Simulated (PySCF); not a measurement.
**CAM-QTP00/TZV run of SeOF2 (SMILES O=[Se](F)F)**

What is the vertical ionisation energy of SeOF2 at CAM-QTP00/TZV? Input form: a Python script.

The results are computed with PySCF 2.14.0.

6 further runs of the same task are left out: 2 that didn't finish, 4 set aside as unsound or not needed.

**1. Starting point**

The species is SeOF2 (4 atoms), meant as a singlet with charge 0. SMILES: `O=[Se](F)F`. The shape comes from GFN2-xTB, which is rough for such elements, and wasn't checked as a minimum.

Bond lengths: Se1–O2 1.523 Å, Se1–F3 1.825 Å, Se1–F4 1.825 Å. Angles: O2–Se1–F3 102.8°, O2–Se1–F4 102.8°, F3–Se1–F4 90.5°.

**2. Energy and forces at CAM-QTP00/TZV**

File run.py:

```python
# SeOF2
import pyscf.grad
from pyscf import gto, dft

mol = gto.M(
    atom='''
Se     0.232720     0.004951     1.177942
O      2.785419    -0.058222    -0.148740
F     -1.459417     2.475107    -0.533923
F     -1.558703    -2.421835    -0.495278
''',
    verbose=3,
    basis='tzv',
    max_memory=1860,
    symmetry=True,
    unit='bohr',
    charge=0,
)

mf = dft.RKS(mol, xc='hyb_gga_xc_cam_qtp_00')
mf.kernel()

etot = mf.e_tot
print('E = %.10f Eh' % etot)
grad = mf.Gradients().kernel()
```

Command:

```bash
$ OMP_NUM_THREADS=1 python run.py
```

Output:

```text
converged SCF energy = -2676.46430060934
E = -2676.4643006093 Eh
--------------- RKS gradients ---------------
         x                y                z
0 Se     0.0893501985    -0.0017164662     0.0054000658
1 O    -0.0655894734     0.0015149717     0.0274234045
2 F    -0.0115136180     0.0198164153    -0.0166164146
3 F    -0.0123383208    -0.0195875459    -0.0163078790
----------------------------------------------
```

It took 22 s on 1 thread of Arm Neoverse V1, shared host; peak memory 0.67 GiB.

**3. The doublet cation**

File run.py:

```python
from pyscf import gto, dft

system = gto.M(
    atom='''
Se     0.232720     0.004951     1.177942
O      2.785419    -0.058222    -0.148740
F     -1.459417     2.475107    -0.533923
F     -1.558703    -2.421835    -0.495278
''',
    verbose=3,
    unit='bohr',
    symmetry=True,
    basis='tzv',
    spin=1,
    max_memory=1860,
    charge=1,
)

mf = dft.UKS(system)
mf.xc = 'hyb_gga_xc_cam_qtp_00'
mf.kernel()
if not mf.converged:
    mf = mf.newton().run(mf.mo_coeff, mf.mo_occ)

e_tot = mf.e_tot
print('E = %.10f Eh' % e_tot)
grad = mf.nuc_grad_method().kernel()
```

Command:

```bash
$ OMP_NUM_THREADS=1 python run.py
```

Output:

```text
WARN: HOMO -0.414543164971803 >= LUMO -0.414543164971818

converged SCF energy = -2675.98584629582  <S^2> = 0.7982435  2S+1 = 2.0476753
E = -2675.9858462958 Eh
--------------- UKS gradients ---------------
         x                y                z
0 Se     0.2022955013    -0.0043145465    -0.0250713542
1 O    -0.1477589339     0.0036136275     0.0772957326
2 F    -0.0266428661     0.0331007606    -0.0264334972
3 F    -0.0279836681    -0.0323730690    -0.0258927281
----------------------------------------------
```

It took 37 s on 1 thread of Arm Neoverse V1, shared host; peak memory 0.68 GiB.

**4. Results**

At CAM-QTP00/TZV:

| quantity | value |
| --- | --- |
| singlet SeOF2: total energy | -2676.46430 Eh |
| singlet SeOF2: dipole moment | 4.44 D |
| singlet SeOF2: HOMO energy | -13.60 eV |
| singlet SeOF2: LUMO energy | -1.57 eV |
| singlet SeOF2: HOMO–LUMO gap | 12.03 eV |
| singlet SeOF2: largest force on an atom | 4.604 eV/Å |
| doublet cation: total energy | -2675.98585 Eh |
| doublet cation: HOMO energy (highest over α and β) | -22.53 eV |
| doublet cation: LUMO energy (lowest over α and β) | -12.53 eV |
| doublet cation: ⟨S²⟩ | 0.798 |
| doublet cation: largest force on an atom | 10.484 eV/Å |
| vertical ionisation energy (to the doublet cation) | 13.019 eV |

In words: Removing an electron at fixed nuclei costs 13.02 eV (300 kcal/mol). The largest force (singlet SeOF2) is 4.60 eV/Å: the shape isn't a stationary point for this species at this level. The negative HOMO energy of the first species, 13.60 eV, lies 0.58 eV above that difference. Mulliken charges (doublet cation) run from -0.26 on F3 to +1.61 on Se1; they depend strongly on the basis.
